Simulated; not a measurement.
# Ca3Sn2N: from a guess to a relaxed structure, part 2 of 3

Aim: relax a trial structure of Ca3Sn2N and see where it ends.

DFT PBE, scalar-relativistic, plane waves, PAW. Earlier steps stand in the parts before.

### Step 3. Coarse relaxation

input.yaml reads:

```yaml
crystal:
  lattice:
    - [6.55350833, 0.0, 0.0]
    - [-3.27675417, 5.6755047, 0.0]
    - [0.0, 0.0, 3.59755932]
  atoms:
    - { symbol: Ca, position: [0.5, 0.0, 0.5] }
    - { symbol: Ca, position: [0.5, 0.5, 0.5] }
    - { symbol: Ca, position: [0.0, 0.5, 0.5] }
    - { symbol: Sn, position: [0.33333333, 0.66666667, 0.0] }
    - { symbol: Sn, position: [0.66666667, 0.33333333, 0.0] }
    - { symbol: "N", position: [0.0, 0.0, 0.0] }
basis:
  ecutwfc: 420
kpoints:
  mp_grid: { grid: [3, 3, 6] }
hamiltonian:
  xc: pbe
scf:
  occupations: { method: gaussian, width: 0.1 }
  lower_state_search: "off"
output:
  forces: true
  stress: true
  eigenvalues: true
relax:
  adjacent_minimum: "off"
  f_tol: 0.04
  max_steps: 70
  cell: { stress_tol: 0.4 }
```

Started as:

```bash
$ dft run input.yaml --threads 1 --pin off --max-ram 2560MiB --backend cpu --events-out ev --progress --plain --runs-dir out
```

The log of the run:

```text
Warning: RAYON_NUM_THREADS=1 ignored (pool sized by the plan → 1); use --threads N
Engine: dft, aarch64-unknown-linux-gnu
Pseudopotentials: kind: paw
Pseudopotential: Ca, paw, valence charge 10, recommended cutoff 420 eV (normal), Ca.paw
Pseudopotential: Sn, paw, valence charge 14, recommended cutoff 420 eV (normal), Sn.paw
Pseudopotential: N, paw, valence charge 5, recommended cutoff 420 eV (normal), N.paw
Functional definition: PBE
  parameter kappa = 0.804
  parameter beta = 0.06672455060314922
  exchange = pbe_x(kappa = kappa, mu = beta*pi^2/3)
  correlation = pbe_c(beta = beta)
Crystal: 6 atoms, lattice volume = 133.809 Å³
Basis set: ecut = 420 eV, 2605 PW (Γ), exchange–correlation on 90×90×50 points (8 copies of the dense FFT grid, shifted against one another)
Bands: 38, of which v1, the nominal top of the filled ones, is band 32 counted from 1 (31 counted from 0)
Symmetry: 24 space group operations
Space group: P6/mmm (ITA 191), of the structure as read, at distance tolerance 5.1e-5 Å
k-points: 12 of 54
Non-local potential: Ca, projectors of the file, l = 0: 3, l = 1: 2, l = 2: 2
Non-local potential: Sn, projectors of the file, l = 0: 2, l = 1: 2, l = 2: 2, l = 3: 2
Non-local potential: N, projectors of the file, l = 0: 2, l = 1: 2, l = 2: 1
PAW form: soft (Blöchl's): semilocal exchange-correlation on the pseudo side does not see the compensation charge
PAW one-centre angular grid: Ca, 110 points (default); XC on 64 Gauss nodes
PAW one-centre angular grid: Sn, 590 points (default); XC on 64 Gauss nodes
PAW one-centre angular grid: N, 110 points (default); XC on 64 Gauss nodes
Initial density: superposition of atomic densities (neutral atoms: chi_scale 0, normalization atom), corrected by the library's trained network
Initial wavefunctions: pseudopotential atomic-orbital guess
Functional: x = pbe(κ = 0.804, μ = 0.2195149727645171), c = pbe(β = 0.06672455060314922)
SCF iter   1: F=—  HF=-17871.044724 eV  |F-HF|=—  |Δ(HF+E_count)|=         —  Δρ=7.97e-3  dr2=1.17e-1  ethr=1.77e-3  ⟨swp⟩=9.5  Hψ=2250  notcnv=0
preconditioner: auto → LDOS  [metal: Δε(μ)=0.011 eV  Ē_g=17.076 eV  σ=0.100 eV  W_gap=0.06  n_scr=32 (ndim 8)  ℏωp=24.2 eV  f_vac=0.020  D(μ)=5.41/eV (n_scr^D=44)  β→1.0]
SCF iter   2: F=—  HF=-17871.020590 eV  |F-HF|=—  |Δ(HF+E_count)|=   2.41e-2  Δρ=2.88e-3  dr2=9.22e-3  ethr=1.85e-4  ⟨swp⟩=2.8  Hψ=908  notcnv=0  defer=8
SCF iter   3: F=—  HF=-17871.019774 eV  |F-HF|=—  |Δ(HF+E_count)|=   8.16e-4  Δρ=8.25e-4  dr2=1.39e-3  ethr=1.46e-5  ⟨swp⟩=2.0  Hψ=785  notcnv=0  defer=8
SCF iter   4: F=—  HF=-17871.019631 eV  |F-HF|=—  |Δ(HF+E_count)|=   1.43e-4  Δρ=2.97e-4  dr2=2.10e-4  ethr=2.20e-6  ⟨swp⟩=2.0  Hψ=732  notcnv=0  defer=8
SCF iter   5: F=—  HF=-17871.019625 eV  |F-HF|=—  |Δ(HF+E_count)|=   6.36e-6  Δρ=1.06e-4  dr2=1.25e-5  ethr=3.33e-7  ⟨swp⟩=1.5  Hψ=457  notcnv=0  defer=8
SCF iter   6: F=—  HF=-17871.019654 eV  |F-HF|=—  |Δ(HF+E_count)|=   2.91e-5  Δρ=5.63e-5  dr2=8.61e-6  ethr=1.98e-8  ⟨swp⟩=2.0  Hψ=772  notcnv=0  defer=8
SCF iter   7: F=—  HF=-17871.019654 eV  |F-HF|=—  |Δ(HF+E_count)|=   1.47e-8  Δρ=1.84e-5  dr2=8.30e-7  ethr=1.37e-8  ⟨swp⟩=1.1  Hψ=448  notcnv=0  defer=8
SCF iter   8: F=-17871.019654 eV  HF=-17871.019654 eV  |F-HF|=1.82e-8  |Δ(HF+E_count)|=   2.11e-8  Δρ=3.13e-6  dr2=2.22e-8  ethr=1.59e-10  ⟨swp⟩=6.5  Hψ=1734  notcnv=0
SCF 1 converged in 8 iterations: F = -17871.019654 eV  dr2 = 2.22e-8
relax step   1: F+E_penalty+E_count = -17871.01965378 eV  Δ(F+E_penalty+E_count) = +0.000e0 eV  max|allowed force component| = 3.161e-17 eV/Å  Δτ_max = 0.0000 Å  P = +35.001 GPa  Ω = 133.809 Å³  (8 SCF iters, dr2 threshold 1.00e-7 eV, accepted)
Crystal: 6 atoms, lattice volume = 148.019 Å³
Basis set: ecut = 420 eV, 2893 PW (Γ), exchange–correlation on 90×90×50 points (8 copies of the dense FFT grid, shifted against one another)
Initial density: handed on by an earlier stage of this run
Initial wavefunctions: those handed on with the density
SCF iter   1: F=—  HF=-17874.497424 eV  |F-HF|=—  |Δ(HF+E_count)|=         —  Δρ=5.95e-2  dr2=1.39e1  ethr=3.10e-3  ⟨swp⟩=9.4  Hψ=2075  notcnv=0
preconditioner: auto → LDOS  [insulator: Δε(μ)=0.105 eV  Ē_g=17.018 eV  σ=0.100 eV  W_gap=0.52  n_scr=32 (ndim 8)  ℏωp=23.0 eV  f_vac=0.046  D(μ)=5.80/eV (n_scr^D=44)  ε∞_Penn≈2.8  β→1.0]
SCF iter   2: F=—  HF=-17876.983183 eV  |F-HF|=—  |Δ(HF+E_count)|=    2.49e0  Δρ=1.06e-1  dr2=4.29e1  ethr=3.10e-3  ⟨swp⟩=3.0  Hψ=781  notcnv=0  defer=12  recentre
SCF iter   3: F=—  HF=-17873.899852 eV  |F-HF|=—  |Δ(HF+E_count)|=    3.08e0  Δρ=2.63e-2  dr2=2.13e0  ethr=3.10e-3  ⟨swp⟩=2.5  Hψ=740  notcnv=0  defer=12
SCF iter   4: F=—  HF=-17873.828439 eV  |F-HF|=—  |Δ(HF+E_count)|=   7.14e-2  Δρ=9.29e-3  dr2=3.39e-1  ethr=3.10e-3  ⟨swp⟩=2.0  Hψ=554  notcnv=0  defer=10
SCF iter   5: F=—  HF=-17873.817293 eV  |F-HF|=—  |Δ(HF+E_count)|=   1.11e-2  Δρ=4.20e-3  dr2=3.95e-2  ethr=5.38e-4  ⟨swp⟩=1.4  Hψ=467  notcnv=0  defer=11
SCF iter   6: F=—  HF=-17873.817699 eV  |F-HF|=—  |Δ(HF+E_count)|=   4.06e-4  Δρ=4.85e-3  dr2=6.79e-2  ethr=6.27e-5  ⟨swp⟩=1.2  Hψ=456  notcnv=0  defer=10
SCF iter   7: F=—  HF=-17873.815345 eV  |F-HF|=—  |Δ(HF+E_count)|=   2.35e-3  Δρ=1.08e-3  dr2=3.26e-3  ethr=6.27e-5  ⟨swp⟩=1.2  Hψ=449  notcnv=0  defer=10
SCF iter   8: F=—  HF=-17873.815217 eV  |F-HF|=—  |Δ(HF+E_count)|=   1.27e-4  Δρ=4.65e-4  dr2=5.91e-4  ethr=5.18e-6  ⟨swp⟩=1.0  Hψ=446  notcnv=0  defer=10
SCF iter   9: F=—  HF=-17873.815173 eV  |F-HF|=—  |Δ(HF+E_count)|=   4.39e-5  Δρ=3.20e-5  dr2=1.85e-6  ethr=9.38e-7  ⟨swp⟩=1.4  Hψ=459  notcnv=0  defer=10
SCF iter  10: F=—  HF=-17873.815173 eV  |F-HF|=—  |Δ(HF+E_count)|=   1.08e-7  Δρ=1.59e-5  dr2=6.11e-7  ethr=9.52e-10  ⟨swp⟩=9.2  Hψ=1789  notcnv=0
SCF iter  11: F=-17873.815173 eV  HF=-17873.815173 eV  |F-HF|=4.17e-9  |Δ(HF+E_count)|=   3.40e-8  Δρ=3.71e-6  dr2=1.90e-8  ethr=9.52e-10  ⟨swp⟩=4.1  Hψ=1321  notcnv=0
SCF 2 converged in 11 iterations: F = -17873.815173 eV  dr2 = 1.90e-8
relax step   2: F+E_penalty+E_count = -17873.81517309 eV  Δ(F+E_penalty+E_count) = -2.796e0 eV  max|allowed force component| = 2.043e-17 eV/Å  Δτ_max = 0.0000 Å  P = +22.932 GPa  Ω = 148.019 Å³  energy of the carried Pulay correction = -7.388e-3 eV  (11 SCF iters, dr2 threshold 6.00e-7 eV, accepted)
Crystal: 6 atoms, lattice volume = 161.229 Å³
Basis set: ecut = 420 eV, 3121 PW (Γ), exchange–correlation on 90×90×50 points (8 copies of the dense FFT grid, shifted against one another)
SCF iter   1: F=—  HF=-17876.164006 eV  |F-HF|=—  |Δ(HF+E_count)|=         —  Δρ=5.42e-2  dr2=1.26e1  ethr=3.10e-3  ⟨swp⟩=10.2  Hψ=2079  notcnv=0
preconditioner: auto → LDOS  [insulator: Δε(μ)=0.192 eV  Ē_g=16.989 eV  σ=0.100 eV  W_gap=0.55  n_scr=32 (ndim 8)  ℏωp=22.1 eV  f_vac=0.055  D(μ)=5.20/eV (n_scr^D=32)  ε∞_Penn≈2.7  β→1.0]
SCF iter   2: F=—  HF=-17878.513673 eV  |F-HF|=—  |Δ(HF+E_count)|=    2.35e0  Δρ=1.01e-1  dr2=4.27e1  ethr=3.10e-3  ⟨swp⟩=3.1  Hψ=776  notcnv=0  defer=12  recentre
SCF iter   3: F=—  HF=-17875.701110 eV  |F-HF|=—  |Δ(HF+E_count)|=    2.81e0  Δρ=2.73e-2  dr2=2.57e0  ethr=3.10e-3  ⟨swp⟩=2.6  Hψ=727  notcnv=0  defer=15
SCF iter   4: F=—  HF=-17875.627417 eV  |F-HF|=—  |Δ(HF+E_count)|=   7.37e-2  Δρ=1.26e-2  dr2=6.09e-1  ethr=3.10e-3  ⟨swp⟩=1.9  Hψ=556  notcnv=0  defer=12
SCF iter   5: F=—  HF=-17875.607329 eV  |F-HF|=—  |Δ(HF+E_count)|=   2.01e-2  Δρ=9.91e-4  dr2=7.97e-3  ethr=9.66e-4  ⟨swp⟩=1.0  Hψ=463  notcnv=0  defer=13
SCF iter   6: F=—  HF=-17875.607735 eV  |F-HF|=—  |Δ(HF+E_count)|=   4.06e-4  Δρ=3.35e-3  dr2=3.88e-2  ethr=1.26e-5  ⟨swp⟩=1.7  Hψ=514  notcnv=0  defer=13
SCF iter   7: F=—  HF=-17875.606650 eV  |F-HF|=—  |Δ(HF+E_count)|=   1.08e-3  Δρ=1.20e-3  dr2=4.74e-3  ethr=1.26e-5  ⟨swp⟩=1.7  Hψ=452  notcnv=0  defer=13
SCF iter   8: F=—  HF=-17875.606491 eV  |F-HF|=—  |Δ(HF+E_count)|=   1.59e-4  Δρ=3.45e-4  dr2=3.69e-4  ethr=7.53e-6  ⟨swp⟩=1.0  Hψ=443  notcnv=0  defer=13
SCF iter   9: F=—  HF=-17875.606189 eV  |F-HF|=—  |Δ(HF+E_count)|=   3.02e-4  Δρ=2.24e-4  dr2=1.63e-4  ethr=5.86e-7  ⟨swp⟩=1.0  Hψ=449  notcnv=0  defer=13
SCF iter  10: F=—  HF=-17875.606184 eV  |F-HF|=—  |Δ(HF+E_count)|=   5.03e-6  Δρ=4.13e-5  dr2=6.74e-6  ethr=2.59e-7  ⟨swp⟩=1.0  Hψ=443  notcnv=0  defer=13
SCF iter  11: F=-17875.606184 eV  HF=-17875.606184 eV  |F-HF|=5.16e-8  |Δ(HF+E_count)|=   2.09e-7  Δρ=7.45e-6  dr2=8.04e-8  ethr=9.52e-10  ⟨swp⟩=8.5  Hψ=1776  notcnv=0
SCF 3 converged in 11 iterations: F = -17875.606184 eV  dr2 = 8.04e-8
relax step   3: F+E_penalty+E_count = -17875.60618359 eV  Δ(F+E_penalty+E_count) = -1.791e0 eV  max|allowed force component| = 1.658e-17 eV/Å  Δτ_max = 0.0000 Å  P = +14.887 GPa  Ω = 161.229 Å³  energy of the carried Pulay correction = -1.369e-2 eV  (11 SCF iters, dr2 threshold 6.00e-7 eV, accepted)
[... from here on, the SCF cycles and remarks between the steps are left out ...]
relax step   4: F+E_penalty+E_count = -17876.76892202 eV  Δ(F+E_penalty+E_count) = -1.163e0 eV  max|allowed force component| = 5.445e-18 eV/Å  Δτ_max = 0.0000 Å  P = +8.922 GPa  Ω = 174.491 Å³  energy of the carried Pulay correction = -1.953e-2 eV  (12 SCF iters, dr2 threshold 6.00e-7 eV, accepted)
relax step   5: F+E_penalty+E_count = -17877.44908724 eV  Δ(F+E_penalty+E_count) = -6.802e-1 eV  max|allowed force component| = 1.137e-17 eV/Å  Δτ_max = 0.0000 Å  P = +4.278 GPa  Ω = 188.224 Å³  energy of the carried Pulay correction = -2.510e-2 eV  (11 SCF iters, dr2 threshold 6.00e-7 eV, accepted)
relax step   6: F+E_penalty+E_count = -17877.71141241 eV  Δ(F+E_penalty+E_count) = -2.623e-1 eV  max|allowed force component| = 1.234e-17 eV/Å  Δτ_max = 0.0000 Å  P = +0.988 GPa  Ω = 198.569 Å³  energy of the carried Pulay correction = -2.918e-2 eV  (10 SCF iters, dr2 threshold 6.00e-7 eV, accepted)
relax step   7: F+E_penalty+E_count = -17877.73690880 eV  Δ(F+E_penalty+E_count) = -2.550e-2 eV  max|allowed force component| = 3.662e-17 eV/Å  Δτ_max = 0.0000 Å  P = -0.064 GPa  Ω = 201.214 Å³  energy of the carried Pulay correction = -3.030e-2 eV  (7 SCF iters, dr2 threshold 6.00e-7 eV, accepted)
relax step   8: F+E_penalty+E_count = -17877.74403995 eV  Δ(F+E_penalty+E_count) = -7.131e-3 eV  max|allowed force component| = 2.698e-17 eV/Å  Δτ_max = 0.0000 Å  P = -0.335 GPa  Ω = 200.123 Å³  energy of the carried Pulay correction = -3.009e-2 eV  (7 SCF iters, accepted)
relax step   9: F+E_penalty+E_count = -17878.11122786 eV  Δ(F+E_penalty+E_count) = -3.672e-1 eV  max|allowed force component| = 2.891e-17 eV/Å  Δτ_max = 0.0000 Å  P = +1.655 GPa  Ω = 200.123 Å³  stress off target by 3.97e0 GPa  SCF on the basis re-selected at this cell (its energy is not comparable with the rows above)  (9 SCF iters)
relax step  10: F+E_penalty+E_count = -17878.22067631 eV  Δ(F+E_penalty+E_count) = -1.094e-1 eV  max|allowed force component| = 6.322e-17 eV/Å  Δτ_max = 0.0000 Å  P = +0.853 GPa  Ω = 198.309 Å³  energy of the carried Pulay correction = +2.763e-4 eV  (7 SCF iters, dr2 threshold 6.00e-7 eV, accepted)
relax step  11: F+E_penalty+E_count = -17878.24066096 eV  Δ(F+E_penalty+E_count) = -1.998e-2 eV  max|allowed force component| = 8.018e-17 eV/Å  Δτ_max = 0.0000 Å  P = +0.180 GPa  Ω = 198.594 Å³  energy of the carried Pulay correction = +1.837e-5 eV  (7 SCF iters, dr2 threshold 6.00e-7 eV, accepted)
Basis set: ecut = 420 eV, 3881 PW (Γ), exchange–correlation on 96×96×72 points (8 copies of the dense FFT grid, shifted against one another)
iter 1 solved again at ethr=1.53e-6 eV; its pass at ethr=3.10e-3 eV (dr2=9.64e-4 eV) is discarded
SCF iter   1: F=—  HF=-17878.243184 eV  |F-HF|=—  |Δ(HF+E_count)|=         —  Δρ=1.73e-4  dr2=2.42e-5  ethr=1.53e-6  ⟨swp⟩=3.0  Hψ=3418  notcnv=0
preconditioner: auto → LDOS  [metal: Δε(μ)=0.023 eV  Ē_g=4.645 eV  σ=0.100 eV  W_gap=0.13  n_scr=44 (ndim 8)  ℏωp=11.5 eV  f_vac=0.030  D(μ)=11.63/eV (n_scr^D=124)  β→1.0]
SCF iter   2: F=—  HF=-17878.243257 eV  |F-HF|=—  |Δ(HF+E_count)|=   7.26e-5  Δρ=6.92e-5  dr2=9.95e-6  ethr=3.85e-8  ⟨swp⟩=2.0  Hψ=574  notcnv=0
SCF iter   3: F=—  HF=-17878.243254 eV  |F-HF|=—  |Δ(HF+E_count)|=   3.05e-6  Δρ=2.10e-5  dr2=6.64e-7  ethr=1.58e-8  ⟨swp⟩=1.5  Hψ=464  notcnv=0
SCF iter   4: F=—  HF=-17878.243205 eV  |F-HF|=—  |Δ(HF+E_count)|=   4.88e-5  Δρ=1.17e-5  dr2=3.27e-7  ethr=1.05e-9  ⟨swp⟩=2.0  Hψ=563  notcnv=0
SCF iter   5: F=—  HF=-17878.243205 eV  |F-HF|=—  |Δ(HF+E_count)|=   3.62e-9  Δρ=4.51e-6  dr2=5.58e-8  ethr=5.20e-10  ⟨swp⟩=1.0  Hψ=456  notcnv=0
SCF iter   6: F=-17878.243205 eV  HF=-17878.243205 eV  |F-HF|=1.17e-9  |Δ(HF+E_count)|=  2.95e-10  Δρ=7.94e-7  dr2=1.48e-9  ethr=6.10e-12  ⟨swp⟩=5.3  Hψ=1691  notcnv=0
SCF 12 converged in 6 iterations: F = -17878.243205 eV  dr2 = 1.48e-9
relax step  12: F+E_penalty+E_count = -17878.24320508 eV  Δ(F+E_penalty+E_count) = -2.544e-3 eV  max|allowed force component| = 1.064e-16 eV/Å  Δτ_max = 0.0000 Å  P = +0.195 GPa  Ω = 198.594 Å³  stress off target by 2.08e-1 GPa  SCF on the basis re-selected at this cell (its energy is not comparable with the rows above)  (6 SCF iters)
basis re-selected at this cell: Δ(F+E_penalty+E_count) = -2.544e-3 eV, ΔP = +0.015 GPa vs the last step (what re-selecting the basis moved, of the pressure what is left beyond the Pulay correction that the steps carried, after the strain that the cell walked since its last selection, with what the two solves' SCF thresholds leave and, on support functions, any second-order correction that the steps lacked; it is no measure of the basis error at this ecutwfc). The dense FFT grid was sized anew with the basis: this SCF ran on 48×48×36 points, the steps before it on 48×48×32, so part of this shift can come from that change (see relax.cell in the input reference). This SCF's stress stands 2.08e-1 GPa from its target on what of the cell is left free (relax.cell.stress_tol is 4.00e-1 GPa) and its largest allowed force component is 1.06e-16 eV/Å (relax.f_tol is 4.00e-2 eV/Å): within both
SCF converged after 6 iterations
Free energy (F): -17878.243205 eV
Harris-Foulkes:  -17878.243205 eV  (|F-HF|=1.17e-9)
Internal energy: -17878.184966 eV  (E = F + TS)
E sigma→0 (E₀):  -17878.214085 eV
Entropy (-TS):   -0.058239 eV (-9.707 meV/atom)
Fermi energy:    5.503251 eV
--- Per-component energies (eV) ---
  E_band       = -798.439533
  E_kinetic    = 1325.212690
  E_local      = -5481.272464  (includes V_loc(G=0)·N_el)
  E_nonlocal   = 173.916864
  E_hartree    = 2439.996092
  E_xc         = -1231.192177
  E_vxc        = -774.275356  (∫ρ·V_xc dr)
  E_paw        = -10973.464489  (= ΣΔE_a)
  E_vpaw       = -922.012890  (= ΣTr[D̂ρ^β])
  E_aug_tail   = 0.000058  (compensation charges beyond the density's cutoff)
  E_ewald      = -4131.381540
  E_smearing   = -0.058239  (= −TS)
  E_closure    = 0.000000  (closes the sum)
  Σ components = -17878.243205   (vs F -17878.243205, Δ=0.00e0)
--- Forces (eV/Å), atoms counted from 1 ---
  atom   1  Ca    -0.00000000     0.00000000     0.00000000
  atom   2  Ca     0.00000000     0.00000000     0.00000000
  atom   3  Ca     0.00000000     0.00000000     0.00000000
  atom   4  Sn    -0.00000000    -0.00000000     0.00000000
  atom   5  Sn     0.00000000     0.00000000     0.00000000
  atom   6  N      0.00000000     0.00000000     0.00000000
  max |Σ_I F_I| component: 2.78e-17 eV/Å
--- Stress (GPa, compression-positive) ---
        0.208066      -0.000000       0.000000
       -0.000000       0.208066       0.000000
        0.000000       0.000000       0.169819
  P = ⅓ Tr σ = 0.1953 GPa (1.953 kbar)
--- Band table (eV; the first three rows and the last of 12) ---
  k-point 0: bands = ["-36.1808", "-36.1422", "-36.1422", "-17.4274", "-17.3559", "-17.3559", "-17.1984", "-17.1461", "-17.1191", "-17.1191", "-17.0484", "-17.0484", "-15.5618", "-15.5618", "-15.5471", "-15.5471", "-15.4936", "-15.4936", "-15.4646", "-15.4646", "-15.4476", "-15.4141", "-5.8223", "-2.3072", "-0.5644", "3.4655", "3.4655", "3.9911", "4.5637", "4.5637", "4.8620", "5.1730", "5.7592", "6.2049", "6.9412", "6.9412", "6.9825", "6.9825"]
  k-point 1: bands = ["-36.1807", "-36.1422", "-36.1422", "-17.4224", "-17.3568", "-17.3568", "-17.1984", "-17.1514", "-17.1161", "-17.1161", "-17.0506", "-17.0506", "-15.5603", "-15.5603", "-15.5479", "-15.5479", "-15.4883", "-15.4883", "-15.4726", "-15.4726", "-15.4450", "-15.4187", "-5.8173", "-2.1634", "-0.6277", "3.5689", "3.6650", "3.6650", "4.0891", "4.5370", "4.5370", "5.3165", "6.3963", "6.6011", "6.7142", "6.7142", "6.8961", "6.8961"]
  k-point 2: bands = ["-36.1805", "-36.1421", "-36.1421", "-17.4125", "-17.3585", "-17.3585", "-17.1982", "-17.1619", "-17.1102", "-17.1102", "-17.0549", "-17.0549", "-15.5563", "-15.5563", "-15.5493", "-15.5493", "-15.4897", "-15.4897", "-15.4778", "-15.4778", "-15.4398", "-15.4280", "-5.8073", "-1.8173", "-0.7472", "2.3421", "4.1794", "4.1794", "4.2773", "4.4783", "4.4783", "4.9745", "6.4454", "6.4454", "6.6636", "6.6636", "7.0343", "7.2378"]
  k-point 11: bands = ["-36.1613", "-36.1613", "-36.1421", "-17.3287", "-17.3034", "-17.3034", "-17.2101", "-17.2101", "-17.1373", "-17.1373", "-17.1072", "-17.0903", "-15.5599", "-15.5527", "-15.5527", "-15.5434", "-15.4979", "-15.4867", "-15.4867", "-15.4732", "-15.4337", "-15.4337", "-5.7963", "-1.2662", "-1.2662", "2.8887", "2.8887", "3.9808", "4.5550", "4.5550", "4.7365", "6.0160", "6.0160", "6.6469", "7.0438", "7.0438", "7.1366", "7.5084"]
--- Relaxed structure (10 steps of the walk, 10 accepted, 2 SCFs on fresh bases) ---
  F+E_penalty+E_count = -17878.24320508 eV   max|allowed force component| = 1.064e-16 eV/Å   (the final SCF, on the basis selected at the relaxed cell)
  cell:  # Å, volume = 198.5938 Å³
    - [6.847128390400542, 3.0160878799409175e-9, 0.0]
    - [-3.4235641978122793, 5.929787127552478, 0.0]
    - [0.0, 0.0, 4.891229879244388]
  atoms:
    - { symbol: Ca, position: [0.5, 0.0, 0.49999999999999994] }
    - { symbol: Ca, position: [0.5, 0.5, 0.49999999999999994] }
    - { symbol: Ca, position: [0.0, 0.5, 0.49999999999999994] }
    - { symbol: Sn, position: [0.3333333333333333, 0.6666666666666665, 0.0] }
    - { symbol: Sn, position: [0.6666666666666666, 0.33333333333333326, 0.0] }
    - { symbol: N, position: [2.783370591584441e-35, 8.218408449493811e-36, 0.0] }
```

Run time: 60 s. Hardware: 1 thread of Arm Neoverse V1, shared host; peak memory 0.45 GiB.

Relaxation path:

```
step  energy from step 1 (eV/cell)  largest force component (eV/Å)  pressure (GPa)  volume (Å³)
   1                        0.0000                          0.0000           35.00       133.81
   2                       -2.7955                          0.0000           22.93       148.02
   3                       -4.5865                          0.0000           14.89       161.23
   4                       -5.7493                          0.0000            8.92       174.49
   5                       -6.4294                          0.0000            4.28       188.22
   6                       -6.6918                          0.0000            0.99       198.57
   7                       -6.7173                          0.0000           -0.06       201.21
   8                       -6.7244                          0.0000           -0.33       200.12
   9                       -7.0916                          0.0000            1.65       200.12
  10                       -7.2010                          0.0000            0.85       198.31
  11                       -7.2210                          0.0000            0.18       198.59
  12                       -7.2236                          0.0000            0.20       198.59
```

Step 1 is the start. Steps 9, 12 each repeat the geometry before them on a plane-wave basis chosen anew, so the energy can jump there without any move.

|  | before | after | change |
| --- | --- | --- | --- |
| a (Å) | 6.554 | 6.847 | +4.5 % |
| b (Å) | 6.554 | 6.847 | +4.5 % |
| c (Å) | 3.598 | 4.891 | +36.0 % |
| volume (Å³/atom) | 22.30 | 33.10 | +48.4 % |
| shortest distance (Å) | 2.610 | 3.145 | +20.5 % |
| space group (0.01 Å) | P6/mmm | P6/mmm | same |

Forces and stress were held to the start's 24 operations: a distortion of lower symmetry was not tested.

(Part 2 of 3 ends here.)
